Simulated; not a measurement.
# BH3O3: molecular dynamics, part 2 of 2

The plan is to follow the molecule's vibrations and see whether its bonds hold. The start is relaxed first. Runs: 250 steps of 1 fs under a Langevin thermostat at 300 K; 250 steps of 0.5 fs under a Langevin thermostat at 100 K. SMILES of the start: OB(O)O.

RKS revPBE-D4/def2-SVP. The steps go on from the part before.

## Step 8: Run 2

250 steps of 0.5 fs under a Langevin thermostat at 100 K, starting from the last frame of an earlier run, with new velocities.

Input file input.yaml:

```yaml
crystal:
  periodic: [false, false, false]
  atoms:
    - { symbol: B, position_ang: [0.429, -0.331552, 0.107053] }
    - { symbol: O, position_ang: [0.186765, -0.670552, 1.47438] }
    - { symbol: H, position_ang: [-0.561064, -0.226342, 1.870532] }
    - { symbol: O, position_ang: [1.719551, -0.465779, -0.3687] }
    - { symbol: H, position_ang: [1.715739, -0.151205, -1.300773] }
    - { symbol: O, position_ang: [-0.630298, -0.012869, -0.694189] }
    - { symbol: H, position_ang: [-1.493567, 0.098932, -0.297164] }
basis:
  gaussian: { orbitals: def2-SVP }
hamiltonian:
  xc: revpbe
  dispersion: d4
md:
  timestep: 0.5
  n_steps: 250
  ensemble: nvt_langevin
  temperature: 100.0
  initial_velocities: maxwell_boltzmann
  seed: 160628
  friction: 0.005
```

Run with:

```bash
dft run input.yaml --threads 1 --pin off --max-ram 2048MiB --backend cpu --events-out ev --progress --plain --runs-dir out
```

Standard output (excerpt; [...] marks lines left out):

```text
Warning: RAYON_NUM_THREADS=1 ignored (pool sized by the plan → 1); use --threads N
[...]
Functional definition: revPBE
[...]
757 factors; their error is unknown
[...]
mean field -6862.75626235 eV, -252.2016408980 hartree, gradient 2.0e-5 eV, S^2 0.000000; 0 other end points of the search recorded, 0 dependent functions left out
[...]
reference -6862.75629596 eV, -252.2016421332 hartree; 16, 16 occupied and 55, 55 virtual orbitals, 757 factors
md step     0: t =     0.00 fs  T =    85.7 K  F+E_penalty+E_count = -6863.07070864 eV  E_kin = 0.077556 eV  (25 SCF iters)
[...]
md step    19: t =     9.50 fs  T =   132.1 K  F+E_penalty+E_count = -6863.12717954 eV  E_kin = 0.119495 eV  (27 SCF iters, 3 dispersion substeps)
[...]
md step    38: t =    19.00 fs  T =   182.8 K  F+E_penalty+E_count = -6863.17603815 eV  E_kin = 0.165390 eV  (28 SCF iters, 3 dispersion substeps)
[...]
md step    57: t =    28.50 fs  T =   145.3 K  F+E_penalty+E_count = -6863.16045124 eV  E_kin = 0.131452 eV  (27 SCF iters, 3 dispersion substeps)
[...]
md step    74: t =    37.00 fs  T =   135.8 K  F+E_penalty+E_count = -6863.15960512 eV  E_kin = 0.122877 eV  (27 SCF iters, 3 dispersion substeps)
md step    75: t =    37.50 fs  T =   132.9 K  F+E_penalty+E_count = -6863.15622465 eV  E_kin = 0.120217 eV  (25 SCF iters, 3 dispersion substeps)
```

## Step 9: The log goes on: dynamics from the last frame of an earlier run

Output, continued (excerpt; [...] marks lines left out):

```text
md step    76: t =    38.00 fs  T =   138.6 K  F+E_penalty+E_count = -6863.15820982 eV  E_kin = 0.125392 eV  (27 SCF iters, 3 dispersion substeps)
[...]
md step   100: t =    50.00 fs  T =   126.5 K  F+E_penalty+E_count = -6863.14735671 eV  E_kin = 0.114417 eV  (29 SCF iters, 3 dispersion substeps)
[...]
md step   124: t =    62.00 fs  T =   174.6 K  F+E_penalty+E_count = -6863.18931564 eV  E_kin = 0.157945 eV  (27 SCF iters, 3 dispersion substeps)
[...]
md step   148: t =    74.00 fs  T =   172.0 K  F+E_penalty+E_count = -6863.18803536 eV  E_kin = 0.155669 eV  (26 SCF iters, 3 dispersion substeps)
[...]
md step   171: t =    85.50 fs  T =   136.0 K  F+E_penalty+E_count = -6863.17014123 eV  E_kin = 0.123062 eV  (27 SCF iters, 3 dispersion substeps)
md step   172: t =    86.00 fs  T =   131.5 K  F+E_penalty+E_count = -6863.16718925 eV  E_kin = 0.118953 eV  (27 SCF iters, 3 dispersion substeps)
```

## Step 10: The log goes on: dynamics from the last frame of an earlier run

The log, continued (excerpt; [...] marks lines left out):

```text
md step   173: t =    86.50 fs  T =   124.0 K  F+E_penalty+E_count = -6863.16291397 eV  E_kin = 0.112170 eV  (27 SCF iters, 3 dispersion substeps)
[...]
md step   192: t =    96.00 fs  T =   167.3 K  F+E_penalty+E_count = -6863.18532524 eV  E_kin = 0.151392 eV  (28 SCF iters, 3 dispersion substeps)
[...]
md step   211: t =   105.50 fs  T =   117.7 K  F+E_penalty+E_count = -6863.13950992 eV  E_kin = 0.106497 eV  (29 SCF iters, 3 dispersion substeps)
[...]
md step   230: t =   115.00 fs  T =    78.4 K  F+E_penalty+E_count = -6863.08871146 eV  E_kin = 0.070954 eV  (29 SCF iters, 3 dispersion substeps)
[...]
md step   249: t =   124.50 fs  T =   154.8 K  F+E_penalty+E_count = -6863.14020523 eV  E_kin = 0.140054 eV  (29 SCF iters, 3 dispersion substeps)
[...]
md step   250: t =   125.00 fs  T =   152.1 K  F+E_penalty+E_count = -6863.13855091 eV  E_kin = 0.137582 eV  (26 SCF iters, 3 dispersion substeps)
Total energy: -6863.13858439 eV, -252.2156909740 hartree
Atom 0 at     0.312278    -0.452362     0.110644 Å, force     1.487026     0.585947    -2.034594 eV/Å
Atom 1 at    -0.009347    -0.966467     1.326045 Å, force     0.371260    -0.284299     0.359911 eV/Å
Atom 2 at    -0.946307    -0.946059     1.521092 Å, force    -0.664937     0.041740     0.199510 eV/Å
Atom 3 at     1.654634    -0.540678    -0.287414 Å, force    -0.321685    -0.279005     1.070378 eV/Å
Atom 4 at     1.911248    -0.121946    -1.121904 Å, force    -0.476208     0.090305    -0.081773 eV/Å
Atom 5 at    -0.522650     0.155359    -0.836935 Å, force    -0.953063    -0.405646     0.691867 eV/Å
Atom 6 at    -1.475741     0.030891    -0.611786 Å, force     0.557607     0.250959    -0.205299 eV/Å
Dipole moment:    -0.599964     0.098359    -0.087134 e Å
```

Run time: 6.2 min. Hardware: 1 thread of Arm Neoverse V1, shared host; peak memory 0.12 GiB.

## Step 11: Frames and traces

One step in 10; energies are changes from step 0:

| time (fs) | T (K) | potential energy change (meV/atom) |
| --- | --- | --- |
| 0.0 | 86 | 0.0 |
| 5.0 | 177 | -12.1 |
| 10.0 | 126 | -7.0 |
| 15.0 | 175 | -14.4 |
| 20.0 | 147 | -10.3 |
| 25.0 | 131 | -9.8 |
| 30.0 | 133 | -10.4 |
| 35.0 | 113 | -8.4 |
| 40.0 | 188 | -16.9 |
| 45.0 | 92 | -5.8 |
| 50.0 | 126 | -10.9 |
| 55.0 | 115 | -8.2 |
| 60.0 | 145 | -11.5 |
| 65.0 | 145 | -11.4 |
| 70.0 | 121 | -9.8 |
| 75.0 | 185 | -18.1 |
| 80.0 | 76 | -5.3 |
| 85.0 | 134 | -14.1 |
| 90.0 | 122 | -10.6 |
| 95.0 | 156 | -15.2 |
| 100.0 | 151 | -14.0 |
| 105.0 | 112 | -8.7 |
| 110.0 | 145 | -11.6 |
| 115.0 | 78 | -2.6 |
| 120.0 | 171 | -11.5 |
| 125.0 | 152 | -9.7 |

time (fs), T (K) and a bar:
```
      0.0         86 ###
      5.5        172 ########################
     11.0        107 ########
     16.5        187 ############################
     21.5        148 ##################
     27.0        182 ###########################
     32.5         94 #####
     38.0        139 ################
     43.5         94 #####
     49.0        126 #############
     54.5        131 ##############
     60.0        145 ##################
     65.0        145 ##################
     70.5        135 ###############
     76.0        159 #####################
     81.5         72 
     87.0        127 #############
     92.5        126 #############
     98.0        196 ##############################
    103.5        106 ########
    108.5        158 #####################
    114.0         82 ###
    119.5        157 ####################
    125.0        152 ###################
```

Maxima of the velocity power spectrum (cm⁻¹, relative height; resolution about 530 cm⁻¹): 470 (86), 930 (58), 1400 (100), 3740 (55).

## Step 12: Frames from the trajectory

Positions (Å) and forces (eV/Å):

```xyz
7
time_fs=15.5 T=176 dE=-0.1044
B     0.419   -0.389    0.132   -0.183    0.365   -0.366
O     0.194   -0.688    1.459   -0.487    0.085    0.319
H    -0.728   -0.458    1.703    0.489   -0.216    0.067
O     1.706   -0.452   -0.318    0.597    0.016   -1.441
H     1.785   -0.288   -1.305   -0.288   -0.187    1.453
O    -0.600    0.021   -0.733    0.414   -0.139    0.083
H    -1.427    0.010   -0.235   -0.543    0.075   -0.115
7
time_fs=31.0 T=142 dE=-0.0778
B     0.377   -0.412    0.165    0.848    0.824   -1.876
O     0.192   -0.711    1.462   -0.867   -0.654    1.475
H    -0.742   -0.830    1.732    0.455    0.206   -0.123
O     1.705   -0.463   -0.280   -0.664   -0.191    0.606
H     1.760   -0.322   -1.232   -0.077    0.176   -0.338
O    -0.573    0.051   -0.758   -0.292   -0.402    0.131
H    -1.526   -0.040   -0.539    0.596    0.041    0.125
7
time_fs=47.0 T=69 dE=-0.0210
B     0.390   -0.368    0.137   -0.791   -0.831    1.887
O     0.165   -0.768    1.500    0.155    0.464   -1.619
H    -0.767   -0.875    1.737   -0.180    0.086   -0.021
O     1.670   -0.484   -0.267    0.855   -0.450    1.269
H     1.734   -0.081   -1.113    0.413    0.653   -1.795
O    -0.544    0.061   -0.796   -1.021   -0.171    0.663
H    -1.459   -0.035   -0.436    0.568    0.248   -0.384
7
time_fs=62.5 T=173 dE=-0.1209
B     0.387   -0.401    0.158   -0.371    0.004   -0.353
O     0.108   -0.808    1.446    1.131   -0.034   -0.209
H    -0.813   -0.771    1.680   -0.948    0.052    0.165
O     1.696   -0.485   -0.280   -0.205    0.031    0.426
H     1.783   -0.063   -1.150   -0.047   -0.028   -0.130
O    -0.556    0.054   -0.766    0.668    0.067   -0.365
H    -1.481    0.206   -0.551   -0.228   -0.092    0.466
7
time_fs=78.0 T=90 dE=-0.0453
B     0.362   -0.449    0.143    1.209    1.012   -2.128
O     0.054   -0.841    1.391   -0.244   -0.412    1.272
H    -0.881   -0.678    1.596   -0.014   -0.135    0.172
O     1.699   -0.467   -0.264   -0.380   -0.078   -0.886
H     1.783   -0.215   -1.231   -0.263   -0.273    1.381
O    -0.566    0.079   -0.771    0.560   -0.302    0.249
H    -1.375    0.224   -0.276   -0.867    0.189   -0.059
7
time_fs=94.0 T=152 dE=-0.1003
B     0.356   -0.420    0.069   -0.280   -0.597    2.190
O     0.031   -0.889    1.378   -0.096    0.334   -0.823
H    -0.918   -0.801    1.625    0.630   -0.001   -0.341
O     1.688   -0.491   -0.253    0.026    0.057   -0.632
H     1.843   -0.204   -1.180   -0.109   -0.085    0.455
O    -0.568    0.102   -0.786    0.118    0.389   -1.149
H    -1.479    0.194   -0.493   -0.289   -0.098    0.301
7
time_fs=109.5 T=152 dE=-0.0875
B     0.344   -0.401    0.108   -0.946   -0.543   -0.016
O     0.039   -0.934    1.352   -0.849    0.152    0.034
H    -0.920   -0.940    1.572    0.625    0.078   -0.176
O     1.651   -0.531   -0.255    0.185   -0.050    0.745
H     1.734   -0.047   -1.069    0.486    0.500   -1.251
O    -0.562    0.138   -0.836    0.077   -0.280    0.666
H    -1.505    0.001   -0.608    0.422    0.143   -0.002
7
time_fs=125.0 T=152 dE=-0.0678
B     0.312   -0.452    0.111    1.487    0.586   -2.035
O    -0.009   -0.967    1.326    0.371   -0.284    0.360
H    -0.946   -0.946    1.521   -0.665    0.042    0.200
O     1.655   -0.541   -0.287   -0.322   -0.279    1.070
H     1.911   -0.122   -1.122   -0.476    0.090   -0.082
O    -0.523    0.155   -0.837   -0.953   -0.406    0.692
H    -1.476    0.031   -0.612    0.558    0.251   -0.205
```

Reading of run 2. No bond forms or breaks.

## Step 13: Outcome

This closing draws on all 2 parts.

```
                               quantity                                    value
                relaxation of the start                  8 moves, 0.812 eV lower
                          run 1: length                        250 steps of 1 fs
run 1: temperature, first and last step                            257 and 342 K
        run 1: temperature, second half            mean 283 K, from 152 to 466 K
   run 1: potential energy, second half  +23 meV/atom from this run's first step
          run 1: bonds formed or broken                                        0
                          run 2: length                      250 steps of 0.5 fs
run 2: temperature, first and last step                             86 and 152 K
        run 2: temperature, second half             mean 133 K, from 72 to 196 K
   run 2: potential energy, second half  -11 meV/atom from this run's first step
          run 2: bonds formed or broken                                        0
```

Mean temperatures of the second halves: 283 K, 133 K. No bond formed or broke in any run. A run of 125 fs with 7 atoms shows the motion but fixes no equilibrium value. The nuclei move classically, without zero-point motion, which matters most for hydrogen.
